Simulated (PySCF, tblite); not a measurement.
# Si4H11SN: geometry, infrared bands and NMR shifts

Aim: predict the infrared bands and NMR shifts of Si4H11SN (`[SiH3]S[SiH2]N([SiH3])[SiH3]`).

Computed with tblite 0.8.0 and PySCF 2.14.0, with density-fitted response routines of our own, on a single molecule in the gas phase. Atoms count from 0, in the outputs and in this text.

## 1. Starting geometry

17 atoms, charge 0, multiplicity 1; geometry from: force field or distance geometry start.

Bonds of the start (Å): Si0–S1 2.15, S1–Si2 2.13, Si2–N3 1.70, N3–Si4 1.70, N3–Si5 1.68, Si0–H6 1.48, Si0–H7 1.48, Si0–H8 1.48, Si2–H9 1.48, Si2–H10 1.47, Si4–H11 1.48, Si4–H12 1.49, Si4–H13 1.49, Si5–H14 1.49, Si5–H15 1.48, Si5–H16 1.48.

## 2. Geometry optimisation with GFN2-xTB

What the job is given:

```
{"job": {"kind": "relax", "xc": "GFN2-xTB", "basis": "xTB"}, "charge": 0, "multiplicity": 1}
Si     3.340000    -0.350600    -1.027400
S      1.500100     0.533100    -1.699300
Si     0.350900    -0.315600    -0.113300
N     -1.261200     0.164700    -0.345300
Si    -2.288800    -0.959100     0.413100
Si    -1.546100     1.685200     0.320100
H      3.213600    -1.823100    -1.037400
H      4.429400     0.067800    -1.937700
H      3.644000     0.124800     0.345900
H      0.471500    -1.783900    -0.232200
H      0.866300     0.100200     1.203300
H     -1.991300    -1.079900     1.855900
H     -3.706600    -0.553300     0.231400
H     -2.116500    -2.284700    -0.234600
H     -1.301500     1.692500     1.789000
H     -2.946500     2.090800     0.079500
H     -0.664200     2.703100    -0.301500
```

On the command line:

```bash
OMP_NUM_THREADS=1 python probes_run.py task.json out
```

The driver reads the jobs from task.json and runs them one after another.

What it wrote:

```text
step      E/eV     max force
  0    -511.75816    3.136
  1    -511.95519    0.952
  2    -512.00258    0.793
  3    -512.03016    0.744
  4    -512.06386    0.496
  5    -512.08670    0.319
  6    -512.10270    0.318
  7    -512.11445    0.304
  8    -512.12896    0.286
  9    -512.14733    0.281
 10    -512.16884    0.405
 11    -512.19458    0.452
 12    -512.22286    0.386
 13    -512.24466    0.314
 14    -512.25513    0.283
 15    -512.26066    0.209
 16    -512.26573    0.254
 17    -512.27201    0.272
 18    -512.27937    0.197
 19    -512.28468    0.165
 20    -512.28807    0.146
 21    -512.29107    0.176
 22    -512.29491    0.217
 23    -512.30046    0.222
 24    -512.30645    0.183
 25    -512.31082    0.133
 26    -512.31341    0.121
 27    -512.31559    0.116
 28    -512.31826    0.143
 29    -512.32130    0.133
 30    -512.32446    0.158
 31    -512.32717    0.137
 32    -512.32925    0.101
 33    -512.33110    0.121
 34    -512.33306    0.121
 35    -512.33520    0.171
 36    -512.33736    0.162
 37    -512.33914    0.100
 38    -512.34023    0.059
 39    -512.34098    0.077
 40    -512.34180    0.072
 41    -512.34262    0.066
 42    -512.34325    0.051
 43    -512.34362    0.042
 44    -512.34387    0.041
 45    -512.34419    0.046
 46    -512.34465    0.052
 47    -512.34506    0.051
 48    -512.34527    0.029
 49    -512.34536    0.021
 50    -512.34544    0.022
 51    -512.34557    0.040
 52    -512.34576    0.053
 53    -512.34596    0.044
 54    -512.34608    0.020
 55    -512.34613    0.012
 56    -512.34615    0.013
 57    -512.34617    0.010
 58    -512.34621    0.013
 59    -512.34624    0.015
 60    -512.34627    0.011
 61    -512.34629    0.009
```

Hardware: 1 thread of Arm Neoverse V2, shared host.

The steps of the relaxation: (not every step is listed)

```csv
step,energy from step 0 (eV),largest force (eV/Å)
0,0.0000,3.1359
1,-0.1970,0.9523
2,-0.2444,0.7932
3,-0.2720,0.7440
4,-0.3057,0.4961
5,-0.3285,0.3189
6,-0.3445,0.3182
7,-0.3563,0.3045
8,-0.3708,0.2863
12,-0.4647,0.3858
16,-0.5076,0.2538
20,-0.5299,0.1459
24,-0.5483,0.1826
28,-0.5601,0.1434
32,-0.5711,0.1011
36,-0.5792,0.1617
40,-0.5836,0.0719
44,-0.5857,0.0411
48,-0.5871,0.0291
52,-0.5876,0.0527
56,-0.5880,0.0125
57,-0.5880,0.0105
58,-0.5881,0.0125
59,-0.5881,0.0149
60,-0.5881,0.0114
61,-0.5881,0.0087
```

Distances of close pairs at the start and the end, largest changes first:

```csv
bond,before (Å),after (Å),change (Å)
N3–Si5,1.684,1.754,+0.070
N3–Si4,1.701,1.745,+0.044
Si0–H7,1.480,1.452,-0.028
Si4–H12,1.486,1.458,-0.028
Si5–H16,1.483,1.455,-0.028
Si2–N3,1.698,1.725,+0.027
Si0–H8,1.485,1.459,-0.026
Si4–H13,1.485,1.461,-0.024
```

The final coordinates are the input of the step that follows.

## 3. Vibrational analysis with GFN2-xTB

What the job is given:

```
{"job": {"kind": "ir", "xc": "GFN2-xTB", "basis": "xTB"}, "charge": 0, "multiplicity": 1}
Si     3.458114    -0.266135    -1.106563
S      1.507987     0.581676    -1.347017
Si     0.416295    -0.467039     0.164316
N     -1.211694     0.103621     0.176871
Si    -2.481097    -1.058895     0.465390
Si    -1.518842     1.826606     0.291140
H      3.367941    -1.718700    -1.202345
H      4.214443     0.320392    -2.198441
H      3.979814     0.112832     0.202256
H      0.432817    -1.883106    -0.179579
H      1.082236    -0.232885     1.446626
H     -2.454801    -1.457498     1.876894
H     -3.744544    -0.416833     0.123071
H     -2.225871    -2.221404    -0.382596
H     -1.363839     2.233223     1.693434
H     -2.894928     2.026194    -0.153469
H     -0.571028     2.529982    -0.560549
```

What it wrote:

```text
mode    cm-1     km/mol
  1     -43.9      0.99
  2     -10.2      2.80
  3      25.8      1.02
  4      46.0      0.45
  5      84.0      1.67
  6      87.5      0.04
  7     129.5      0.75
  8     194.7      0.79
  9     204.3      2.80
 10     240.2      0.96
 11     472.8     23.00
 12     476.0     47.05
 13     511.7     86.44
 14     529.9     45.90
 15     532.7     18.54
 16     560.5      2.88
 17     568.3     22.33
 18     575.4    125.28
 19     583.4     64.55
 20     607.3     95.40
 21     627.4     60.43
 22     731.5    655.97
 23     747.4     96.82
 24     754.0     37.71
 25     761.5    487.04
 26     768.0     56.97
 27     769.4     92.43
 28     775.9    200.13
 29     784.7    214.74
 30     788.8    325.47
 31     805.7    940.13
 32     830.9    110.05
 33     962.3    411.55
 34     996.8    564.67
 35    2202.9     95.36
 36    2215.7    277.80
 37    2235.9    449.42
 38    2264.5    225.25
 39    2277.2    103.62
 40    2289.4    234.15
 41    2298.4    436.99
 42    2301.2    131.59
 43    2310.1    523.38
 44    2326.2    284.70
 45    2365.3    194.54
```

The strongest bands and the atoms that carry them (share of the mass-weighted mode):

```csv
cm⁻¹,km/mol,atoms
732,656.0,"H9 38 %, H10 36 %"
762,487.0,"H7 22 %, H8 18 %, H6 14 %"
806,940.1,"H13 13 %, H11 12 %, H10 10 %, H8 10 %"
962,411.6,N3 78 %
997,564.7,"N3 76 %, Si2 16 %"
2236,449.4,H10 72 %
2298,437.0,"H12 34 %, H9 25 %, H8 21 %, H15 11 %"
2310,523.4,"H9 49 %, H6 28 %"
```

## 4. Shielding tensors: PBE0/pcSseg-1

Settings changed since step 3:

```diff
@@ -1,2 +1,2 @@
-{"job": {"kind": "ir", "xc": "GFN2-xTB", "basis": "xTB"}, "charge": 0, "multiplicity": 1}
+{"job": {"kind": "nmr", "xc": "PBE0", "basis": "pcSseg-1"}, "charge": 0, "multiplicity": 1}
 Si     3.458114    -0.266135    -1.106563
```

Level: GIAO PBE0/pcSseg-1 NMR shielding, non-relativistic, gas phase.

What it wrote:

```text
coarse grid: 16008 points
cycle   1  E = -1616.7648928342  dE =  2.144e-01  |g| = 4.955e-01  |ddm| = 3.761e+00
cycle   2  E = -1616.6998461856  dE =  6.505e-02  |g| = 7.238e-01  |ddm| = 1.153e+00
cycle   3  E = -1616.8182661545  dE = -1.184e-01  |g| = 8.446e-02  |ddm| = 7.481e-01
cycle   4  E = -1616.8197710586  dE = -1.505e-03  |g| = 3.117e-02  |ddm| = 1.289e-01
cycle   5  E = -1616.8200195386  dE = -2.485e-04  |g| = 6.170e-03  |ddm| = 4.905e-02
cycle   6  E = -1616.8200285801  dE = -9.041e-06  |g| = 1.020e-03  |ddm| = 1.061e-02
final grid: 129536 points
cycle   7  E = -1616.8515537865  dE = -1.449e-05  |g| = 5.336e-03  |ddm| = 1.965e-02
cycle   8  E = -1616.8515452480  dE =  8.538e-06  |g| = 8.087e-03  |ddm| = 1.217e-02
cycle   9  E = -1616.8515595497  dE = -1.430e-05  |g| = 7.511e-04  |ddm| = 7.422e-03
cycle  10  E = -1616.8515596508  dE = -1.011e-07  |g| = 1.678e-04  |ddm| = 8.825e-04
cycle  11  E = -1616.8515596586  dE = -7.807e-09  |g| = 3.136e-05  |ddm| = 2.878e-04
cycle  12  E = -1616.8515596590  dE = -3.020e-10  |g| = 7.576e-06  |ddm| = 5.686e-05
converged SCF energy = -1616.8515596590

GIAO shielding tensors (ppm)
atom      isotropic    diamagn.    paramagn.     s11        s22        s33       span
  0 Si     413.944     879.728    -465.784    374.424    408.058    459.352     84.928
  1 S      810.177    1062.530    -252.353    732.610    833.796    864.124    131.514
  2 Si     366.447     882.755    -516.308    317.436    363.559    418.345    100.909
  3 N      266.994     332.864     -65.870    243.693    271.115    286.174     42.480
  4 Si     392.763     879.974    -487.212    340.369    368.556    469.363    128.993
  5 Si     398.243     880.633    -482.390    355.088    373.610    466.032    110.943
  6 H       27.247      28.987      -1.740     23.142     25.486     33.113      9.971
  7 H       27.115      28.493      -1.377     23.161     24.740     33.445     10.284
  8 H       27.163      28.995      -1.831     22.931     25.332     33.228     10.297
  9 H       26.353      32.365      -6.012     21.653     26.574     30.830      9.177
 10 H       26.314      32.149      -5.835     21.866     25.835     31.243      9.377
 11 H       26.922      29.012      -2.090     23.097     24.639     33.029      9.932
 12 H       26.875      29.376      -2.500     23.208     25.510     31.909      8.702
 13 H       26.795      29.629      -2.834     22.892     25.653     31.840      8.948
 14 H       26.932      29.599      -2.667     23.422     24.425     32.949      9.526
 15 H       27.023      30.026      -3.002     23.371     25.517     32.183      8.811
 16 H       26.422      30.343      -3.921     21.054     28.281     29.930      8.877
```

Run time: 33 s. Hardware: 1 thread of Arm Neoverse V2, shared host; peak memory 0.86 GiB.

Shifts follow as δ = σ(reference) − σ, with reference shieldings (ppm) from runs at the same level and on the same kind of geometry: ¹H TMS 31.72, ²⁹Si TMS 349.2, ¹⁵N NH3 267.7, ³³S CS2 504. The references are single molecules in the gas phase, so shifts against H2O, NH3 or PH3 are not on the usual liquid scales. Atoms listed in one row are averaged.

```csv
atoms,environment,σ (ppm),δ (ppm)
"H9, H10","hydrogen on a silicon bonded to N, S",26.33,5.38
"H11, H12, H13, H14, H15, H16",hydrogen on a silicon bonded to N,26.83,4.89
"H6, H7, H8",hydrogen on a silicon bonded to S,27.18,4.54
Si2,"silicon bonded to N, S, 2 H",366.4,-17.3
"Si4, Si5","silicon bonded to N, 3 H",395.5,-46.3
Si0,"silicon bonded to S, 3 H",413.9,-64.8
S1,sulfur bonded to 2 Si,810,-306
N3,nitrogen bonded to 3 Si,267.0,0.7
```

The run also stored atomic charges by several schemes (e):

```csv
atoms,Mulliken,IAO,Hirshfeld,ESP fit
Si0,0.45,0.55,0.30,0.37
S1,-0.55,-0.44,-0.17,-0.36
Si2,0.72,0.81,0.34,0.30
N3,-1.08,-1.03,-0.34,-0.38
"Si4, Si5",0.63,0.74,0.35,0.45
```

Mayer bond orders: Si0–S1 0.94, S1–Si2 0.96, Si2–N3 0.94, N3–Si4 0.88, N3–Si5 0.86.

Orbitals, density, ELF and potential are computed afterwards from the orbital file.

Frontier orbitals at PBE0/pcSseg-1, with the share of their density that lies nearest to each atom:

```csv
orbital,energy (eV),lies on
HOMO,-7.32,S1 76 %
LUMO,-0.37,"N3 10 %; Si2 9 %; H10, H11, H13 about 7 % each"
```

ELF in a plane through or near 7 of the atoms.

Ten even steps from '0' (0.00) to '9' (1.00):
```
0000000000000000000000000000
0000000000000000000000000000
0000000000000000000000000000
0000000000001000463000000000
0000004410069700998200000000
0000179960199940999300000000
0000499990199970772122100000
0000399990059950207279720000
0000269871133124725299940000
0001332516572058583799940000
0005982628578257472024200000
0007996268357116852310000000
0005885248886003125993000000
0000330017882189366998000000
0000000014640799717997000000
0000000001100899833662000000
0000000000000699400000000000
0000000000000011000000000000
0000000000000000000000000000
0000000000000000000000000000
```
The map spans 14.4 Å across and 10.2 Å up, centred on the molecule. Atoms in the plane (x, y in Å): Si0 (-3.6, 0.0), N3 (1.2, 0.0), Si4 (2.4, 1.2), Si5 (1.7, -1.7), H6 (-3.7, 1.4), H9 (-0.6, 1.8), H16 (0.6, -2.5).

On the surface of density 0.002 e/bohr³ the electrostatic potential runs from -0.90 V near S1 to 1.45 V near H6.

## 5. Outcome

| quantity | value |
| --- | --- |
| strongest single infrared mode (GFN2-xTB) | 806 cm⁻¹, 940 km/mol |
| zero-point energy (GFN2-xTB) | 60.9 kcal/mol |
| ¹H shifts against TMS (PBE0/pcSseg-1) | 5.38, 4.89, 4.54 ppm |
| ²⁹Si shifts against TMS (PBE0/pcSseg-1) | -17.3, -46.3, -64.8 ppm |
| ³³S shifts against CS2 (PBE0/pcSseg-1) | -306 ppm |
| ¹⁵N shifts against NH3 (PBE0/pcSseg-1) | 0.7 ppm |
| surface potential, least and greatest | -0.90 V and 1.45 V |

In words: Over 61 steps the energy fell by 0.588 eV; of the bonded pairs, N3–Si5 changed most, 1.684 to 1.754 Å. The lowest mode is imaginary (44i cm⁻¹), so the xTB geometry is not a minimum. The strongest single mode, at 806 cm⁻¹, has its largest shares on H13, H11, H10 and H8 (the list is cut at 4 atoms). GFN2-xTB is a fitted tight-binding method: band positions and strengths are rough. Its intensities can rank the bands wrongly. At PBE0/pcSseg-1: The widest tensor belongs to S1: span 132 ppm, with a paramagnetic part of -252 ppm. By nearest atom (PBE0/pcSseg-1), the HOMO sits on S1 76 % and the LUMO on N3 10 %; Si2 9 %.
